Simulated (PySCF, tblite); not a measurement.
# C7H13As: geometry, infrared bands and NMR shifts

Wanted: the infrared bands and NMR shifts of C7H13As (`C=C[C@H]([AsH2])C=C(C)C`), by calculation.

The runs use tblite 0.8.0 and PySCF 2.14.0, with density-fitted response routines of our own; the level of theory stands in each step. All values are computed, except where a source is named. Atoms are numbered from 0 throughout.

## 1. The starting structure

21 atoms, charge 0, multiplicity 1; geometry from: force field or distance geometry start.

Bonds of the start (Å): C0–C1 1.34, C1–C2 1.49, C2–As3 1.97, C2–C4 1.49, C4–C5 1.32, C5–C6 1.48, C5–C7 1.50, C0–H8 1.10, C0–H9 1.10, C1–H10 1.09, C2–H11 1.13, As3–H12 1.58, As3–H13 1.55, C4–H14 1.07, C6–H15 1.10, C6–H16 1.13, C6–H17 1.11, C7–H18 1.10, C7–H19 1.11, C7–H20 1.10.

## 2. Relaxing the molecule with GFN2-xTB

What the job is given:

```
{"job": {"kind": "relax", "xc": "GFN2-xTB", "basis": "xTB"}, "charge": 0, "multiplicity": 1}
C      2.325400    -1.692000    -0.459500
C      2.304600    -0.365100    -0.661000
C      1.043200     0.411400    -0.536500
As     1.505100     2.211200     0.114100
C      0.072200    -0.285100     0.347700
C     -1.234600    -0.142500     0.207800
C     -1.899500     0.708300    -0.801500
C     -2.110100    -0.893600     1.163100
H      3.307300    -2.175600    -0.561600
H      1.417800    -2.256900    -0.211900
H      3.242600     0.129300    -0.892900
H      0.543200     0.523000    -1.539000
H      1.837300     2.114200     1.660800
H      0.327000     3.186900    -0.111100
H      0.432900    -0.928400     1.125200
H     -1.301000     1.623200    -0.924100
H     -2.899100     0.990300    -0.353600
H     -2.007500     0.157100    -1.759000
H     -2.353800    -0.284400     2.039800
H     -3.033500    -1.244900     0.655600
H     -1.528400    -1.769400     1.497100
```

Command:

```sh
> OMP_NUM_THREADS=1 python probes_run.py task.json out
```

One launch serves the whole session: the jobs run in the order shown.

The log of the run:

```text
step      E/eV     max force
  0    -649.77819    2.801
  1    -650.03332    2.151
  2    -650.31535    1.346
  3    -650.45759    1.037
  4    -650.57342    0.857
  5    -650.65293    0.810
  6    -650.71074    0.522
  7    -650.73070    0.302
  8    -650.74285    0.233
  9    -650.75110    0.223
 10    -650.75743    0.181
 11    -650.76238    0.171
 12    -650.76845    0.259
 13    -650.77656    0.327
 14    -650.78444    0.306
 15    -650.78950    0.183
 16    -650.79234    0.112
 17    -650.79431    0.108
 18    -650.79684    0.142
 19    -650.79940    0.150
 20    -650.80166    0.117
 21    -650.80361    0.112
 22    -650.80556    0.105
 23    -650.80755    0.132
 24    -650.80968    0.138
 25    -650.81183    0.122
 26    -650.81375    0.093
 27    -650.81554    0.099
 28    -650.81764    0.130
 29    -650.82031    0.168
 30    -650.82356    0.156
 31    -650.82711    0.151
 32    -650.83078    0.138
 33    -650.83481    0.154
 34    -650.83953    0.160
 35    -650.84417    0.127
 36    -650.84780    0.120
 37    -650.85057    0.118
 38    -650.85285    0.113
 39    -650.85455    0.082
 40    -650.85564    0.072
 41    -650.85638    0.079
 42    -650.85714    0.081
 43    -650.85809    0.088
 44    -650.85938    0.066
 45    -650.86031    0.080
 46    -650.86133    0.092
 47    -650.86253    0.092
 48    -650.86382    0.081
 49    -650.86494    0.079
 50    -650.86581    0.067
 51    -650.86654    0.061
 52    -650.86726    0.056
 53    -650.86796    0.056
 54    -650.86862    0.053
 55    -650.86922    0.053
 56    -650.86983    0.053
 57    -650.87042    0.054
 58    -650.87098    0.046
 59    -650.87131    0.037
 60    -650.87162    0.046
 61    -650.87190    0.047
 62    -650.87224    0.058
 63    -650.87258    0.050
 64    -650.87292    0.037
 65    -650.87324    0.044
 66    -650.87360    0.050
 67    -650.87402    0.048
 68    -650.87452    0.058
 69    -650.87506    0.068
 70    -650.87563    0.070
 71    -650.87622    0.055
 72    -650.87679    0.064
 73    -650.87728    0.061
 74    -650.87772    0.045
 75    -650.87818    0.061
 76    -650.87867    0.057
 77    -650.87908    0.056
 78    -650.87949    0.056
 79    -650.87989    0.046
 80    -650.88055    0.049
 81    -650.88085    0.048
 82    -650.88117    0.039
 83    -650.88132    0.038
 84    -650.88148    0.035
 85    -650.88168    0.040
 86    -650.88194    0.046
 87    -650.88221    0.035
 88    -650.88240    0.027
 89    -650.88251    0.023
 90    -650.88257    0.018
 91    -650.88263    0.023
 92    -650.88270    0.028
 93    -650.88276    0.020
 94    -650.88280    0.016
 95    -650.88283    0.015
 96    -650.88287    0.018
 97    -650.88292    0.022
 98    -650.88298    0.017
 99    -650.88303    0.017
100    -650.88311    0.022
101    -650.88324    0.035
102    -650.88346    0.048
103    -650.88373    0.045
104    -650.88396    0.024
105    -650.88409    0.024
106    -650.88418    0.028
107    -650.88430    0.031
108    -650.88444    0.038
109    -650.88462    0.033
110    -650.88478    0.036
111    -650.88489    0.031
112    -650.88500    0.023
113    -650.88512    0.023
114    -650.88519    0.015
115    -650.88524    0.016
116    -650.88529    0.018
117    -650.88534    0.022
118    -650.88544    0.022
119    -650.88551    0.023
120    -650.88558    0.016
121    -650.88563    0.011
122    -650.88565    0.011
123    -650.88567    0.010
```

Step by step: (not every step is listed)

| step | energy from step 0 (eV) | largest force (eV/Å) |
| --- | --- | --- |
| 0 | 0.0000 | 2.8005 |
| 1 | -0.2551 | 2.1507 |
| 2 | -0.5372 | 1.3458 |
| 3 | -0.6794 | 1.0367 |
| 4 | -0.7952 | 0.8570 |
| 5 | -0.8747 | 0.8103 |
| 6 | -0.9325 | 0.5220 |
| 7 | -0.9525 | 0.3022 |
| 8 | -0.9647 | 0.2334 |
| 19 | -1.0212 | 0.1501 |
| 30 | -1.0454 | 0.1562 |
| 41 | -1.0782 | 0.0786 |
| 52 | -1.0891 | 0.0565 |
| 63 | -1.0944 | 0.0496 |
| 74 | -1.0995 | 0.0453 |
| 85 | -1.1035 | 0.0396 |
| 96 | -1.1047 | 0.0183 |
| 107 | -1.1061 | 0.0315 |
| 118 | -1.1073 | 0.0216 |
| 119 | -1.1073 | 0.0228 |
| 120 | -1.1074 | 0.0162 |
| 121 | -1.1074 | 0.0110 |
| 122 | -1.1075 | 0.0110 |
| 123 | -1.1075 | 0.0097 |

Distances of close pairs at the start and the end, largest changes first:

| bond | before (Å) | after (Å) | change (Å) |
| --- | --- | --- | --- |
| As3–H12 | 1.585 | 1.501 | -0.084 |
| C2–As3 | 1.969 | 2.031 | +0.062 |
| C6–H16 | 1.131 | 1.087 | -0.044 |
| As3–H13 | 1.546 | 1.503 | -0.043 |
| C2–H11 | 1.126 | 1.097 | -0.029 |
| C5–C6 | 1.478 | 1.504 | +0.026 |
| C0–H8 | 1.099 | 1.077 | -0.022 |
| C0–C1 | 1.342 | 1.322 | -0.021 |

The next job starts from the end point, and lists it.

## 3. Vibrational analysis with GFN2-xTB

What the job is given:

```
{"job": {"kind": "ir", "xc": "GFN2-xTB", "basis": "xTB"}, "charge": 0, "multiplicity": 1}
C      2.473460    -1.635398    -0.469883
C      2.246970    -0.394609    -0.864520
C      1.047507     0.438465    -0.560588
As     1.727319     2.167383     0.259281
C      0.049141    -0.179756     0.344658
C     -1.272870    -0.093584     0.224941
C     -1.943214     0.645194    -0.900624
C     -2.194412    -0.732694     1.219980
H      3.379780    -2.152537    -0.737931
H      1.766085    -2.193548     0.119657
H      2.989648     0.109403    -1.480190
H      0.590875     0.740997    -1.510646
H      1.951152     1.562215     1.614887
H      0.362127     2.609239     0.707290
H      0.468873    -0.705470     1.193810
H     -1.576801     1.672426    -0.960335
H     -3.019553     0.674684    -0.751552
H     -1.744679     0.161823    -1.857431
H     -2.813459     0.023977     1.702767
H     -2.860094    -1.436212     0.719535
H     -1.636778    -1.265055     1.986424
```

The log of the run:

```text
mode    cm-1     km/mol
  1      41.6      0.02
  2      68.4      0.25
  3      88.8      0.23
  4     111.5      0.07
  5     143.6      0.31
  6     164.4      0.90
  7     168.9      0.71
  8     190.9      0.06
  9     260.9      6.27
 10     316.1      5.96
 11     385.0      0.49
 12     423.3      4.20
 13     471.2      2.61
 14     526.7      2.73
 15     575.0      7.62
 16     638.5      4.85
 17     717.6     43.24
 18     756.1     16.02
 19     851.8      9.36
 20     866.9      8.13
 21     886.3     13.64
 22     964.2      8.02
 23     989.0      2.90
 24     992.6      1.19
 25    1004.2      9.08
 26    1015.2     50.74
 27    1015.6     91.28
 28    1067.2      4.96
 29    1075.6      6.71
 30    1092.8      9.84
 31    1158.3     19.87
 32    1193.8      5.80
 33    1268.2     13.27
 34    1300.8      3.92
 35    1343.8     18.02
 36    1399.5     10.17
 37    1406.0      1.72
 38    1416.1      2.76
 39    1482.4      5.28
 40    1486.2      5.31
 41    1490.5      1.14
 42    1495.6      0.09
 43    1703.3     28.21
 44    1720.9      1.73
 45    1922.5    756.50
 46    1938.2    552.83
 47    2885.9     36.17
 48    2966.6     31.17
 49    2976.0     63.34
 50    2989.7     27.75
 51    2997.5     24.82
 52    3005.2     37.98
 53    3035.0     13.93
 54    3042.4     40.31
 55    3045.3     52.08
 56    3101.5     20.79
 57    3124.8     47.51
```

Which atoms move in the most intense modes:

| cm⁻¹ | km/mol | atoms |
| --- | --- | --- |
| 718 | 43.2 | H13 75 %, H12 17 % |
| 1015 | 50.7 | H10 14 %, H12 12 %, H9 11 %, H13 11 % |
| 1016 | 91.3 | H13 38 %, H12 38 % |
| 1922 | 756.5 | H13 89 % |
| 1938 | 552.8 | H12 89 % |
| 2976 | 63.3 | H10 92 % |
| 3045 | 52.1 | H16 70 %, H20 22 % |
| 3125 | 47.5 | H9 63 %, H8 27 % |

## 4. Nuclear shieldings: PBE0/pcSseg-1

Same as in step 3 but for these lines:

```diff
@@ -1,2 +1,2 @@
-{"job": {"kind": "ir", "xc": "GFN2-xTB", "basis": "xTB"}, "charge": 0, "multiplicity": 1}
+{"job": {"kind": "nmr", "xc": "PBE0", "basis": "pcSseg-1"}, "charge": 0, "multiplicity": 1}
 C      2.473460    -1.635398    -0.469883
```

Method: GIAO PBE0/pcSseg-1 NMR shielding, non-relativistic, gas phase.

The log of the run:

```text
coarse grid: 75728 points
cycle   1  E = -2509.4414838333  dE = -3.752e-02  |g| = 7.972e-01  |ddm| = 4.189e+00
cycle   2  E = -2509.4319789990  dE =  9.505e-03  |g| = 6.826e-01  |ddm| = 1.000e+00
cycle   3  E = -2509.5054891354  dE = -7.351e-02  |g| = 1.257e-01  |ddm| = 6.966e-01
cycle   4  E = -2509.5091574329  dE = -3.668e-03  |g| = 4.081e-02  |ddm| = 1.962e-01
cycle   5  E = -2509.5095915121  dE = -4.341e-04  |g| = 9.795e-03  |ddm| = 4.516e-02
cycle   6  E = -2509.5096139344  dE = -2.242e-05  |g| = 3.624e-03  |ddm| = 1.335e-02
cycle   7  E = -2509.5096169882  dE = -3.054e-06  |g| = 1.064e-03  |ddm| = 3.955e-03
final grid: 161368 points
cycle   8  E = -2509.5096829357  dE =  3.002e-07  |g| = 1.677e-03  |ddm| = 4.424e-03
cycle   9  E = -2509.5096813612  dE =  1.574e-06  |g| = 2.997e-03  |ddm| = 4.115e-03
cycle  10  E = -2509.5096836272  dE = -2.266e-06  |g| = 2.297e-04  |ddm| = 2.760e-03
cycle  11  E = -2509.5096836411  dE = -1.392e-08  |g| = 2.733e-05  |ddm| = 2.706e-04
cycle  12  E = -2509.5096836412  dE = -1.069e-10  |g| = 8.111e-06  |ddm| = 2.668e-05
converged SCF energy = -2509.5096836412

GIAO shielding tensors (ppm)
atom      isotropic    diamagn.    paramagn.     s11        s22        s33       span
  0 C       68.728     255.539    -186.811    -40.799     77.068    169.914    210.712
  1 C       40.084     254.669    -214.585    -80.890     49.608    151.535    232.425
  2 C      144.986     246.552    -101.566    126.720    153.242    154.996     28.276
  3 As    1553.053    2877.198   -1324.145   1262.061   1483.806   1913.291    651.230
  4 C       50.919     258.257    -207.338    -59.468     75.134    137.093    196.561
  5 C       52.187     262.135    -209.949    -53.761     50.630    159.691    213.452
  6 C      167.886     248.802     -80.916    158.344    160.254    185.060     26.717
  7 C      156.992     247.432     -90.440    134.437    150.303    186.237     51.800
  8 H       26.388      27.790      -1.402     23.886     25.078     30.199      6.313
  9 H       26.372      33.804      -7.432     23.440     24.302     31.375      7.935
 10 H       25.355      30.092      -4.737     22.545     23.764     29.755      7.210
 11 H       28.327      33.618      -5.291     24.650     27.651     32.681      8.030
 12 H       28.729      30.872      -2.143     22.755     25.682     37.751     14.996
 13 H       28.501      30.953      -2.452     21.040     26.294     38.169     17.129
 14 H       25.728      37.117     -11.389     22.117     25.610     29.459      7.342
 15 H       29.765      31.553      -1.788     24.749     30.680     33.866      9.117
 16 H       30.290      30.088       0.202     25.685     29.420     35.764     10.079
 17 H       29.743      30.945      -1.202     25.417     28.362     35.451     10.034
 18 H       29.761      29.423       0.338     26.303     27.741     35.240      8.937
 19 H       29.715      29.420       0.295     26.018     27.548     35.580      9.562
 20 H       29.922      31.258      -1.336     25.682     29.339     34.746      9.063
```

It took 94 s on 1 thread of Arm Neoverse N1, shared host; peak memory 1.1 GiB.

Shifts follow as δ = σ(reference) − σ, with reference shieldings (ppm) from runs at the same level and on the same kind of geometry: 1H TMS 31.72, 13C TMS 186.9, 75As AsH3 1989. The references are single molecules in the gas phase. Shifts against hydride references such as AlH4− lie on their own scale. Atoms listed in one row are averaged.

| atoms | environment | σ (ppm) | δ (ppm) |
| --- | --- | --- | --- |
| C1 | alkene CH | 40.1 | 146.8 |
| C4 | alkene CH | 50.9 | 136.0 |
| C5 | fully substituted alkene carbon | 52.2 | 134.7 |
| C0 | terminal =CH2 carbon | 68.7 | 118.2 |
| C2 | allylic sp3 CH bonded to As | 145.0 | 41.9 |
| C7 | allylic methyl carbon | 157.0 | 29.9 |
| C6 | allylic methyl carbon | 167.9 | 19.0 |
| H10 | hydrogen on an alkene CH | 25.35 | 6.36 |
| H14 | hydrogen on an alkene CH | 25.73 | 5.99 |
| H9 | hydrogen on a terminal =CH2 carbon | 26.37 | 5.34 |
| H8 | hydrogen on a terminal =CH2 carbon | 26.39 | 5.33 |
| H11 | hydrogen on an allylic sp3 CH bonded to As | 28.33 | 3.39 |
| H12, H13 | hydrogen on an arsenic bonded to C | 28.62 | 3.10 |
| H18, H19, H20 | hydrogen on an allylic methyl carbon | 29.80 | 1.92 |
| H15, H16, H17 | hydrogen on an allylic methyl carbon | 29.93 | 1.78 |
| As3 | arsenic bonded to C, 2 H | 1553 | 436 |

Charges from the same density, by scheme (e):

| atoms | Mulliken | IAO | Hirshfeld | ESP fit |
| --- | --- | --- | --- | --- |
| C0 | -0.14 | -0.33 | -0.11 | -0.46 |
| C1 | -0.13 | -0.14 | -0.05 | -0.08 |
| C2 | -0.42 | -0.26 | -0.06 | 0.27 |
| As3 | 0.03 | 0.20 | 0.13 | -0.25 |
| C4 | 0.00 | -0.18 | -0.07 | -0.83 |
| C5 | -0.42 | 0.02 | 0.01 | 0.62 |
| C6 | -0.19 | -0.43 | -0.12 | -0.69 |
| C7 | -0.15 | -0.42 | -0.12 | -0.63 |

Mayer bond orders: C0–C1 2.00, C1–C2 1.00, C2–As3 0.95, C2–C4 1.01, C4–C5 1.85, C5–C6 1.06, C5–C7 1.09.

## 5. Results

```
                                                              quantity                                               value
                             strongest single infrared mode (GFN2-xTB)                               1922 cm⁻¹, 756 km/mol
                                          zero-point energy (GFN2-xTB)                                      106.9 kcal/mol
                                13C shifts against TMS (PBE0/pcSseg-1)    146.8, 136.0, 134.7, 118.2, 41.9, 29.9, 19.0 ppm
1H shifts against TMS (PBE0/pcSseg-1, means over atoms taken as alike)  6.36, 5.99, 5.34, 5.33, 3.39, 3.10, 1.92, 1.78 ppm
                              75As shifts against AsH3 (PBE0/pcSseg-1)                                             436 ppm
```

The optimisation took 123 steps and gained 1.107 eV; among the close pairs (by a distance rule), As3–H12 changed most, from 1.585 to 1.501 Å. No mode is imaginary among the 57: a minimum at this level. The strongest single mode, at 1922 cm⁻¹, moves mainly H13. Unscaled tight-binding wavenumbers are off by several per cent, some by more. Its intensities can rank the bands wrongly. At PBE0/pcSseg-1: Shielding is most anisotropic at As3 (span 651 ppm, paramagnetic term -1324 ppm). Spin-orbit coupling is left out, which matters for shieldings and couplings at and beside the heavy atoms.
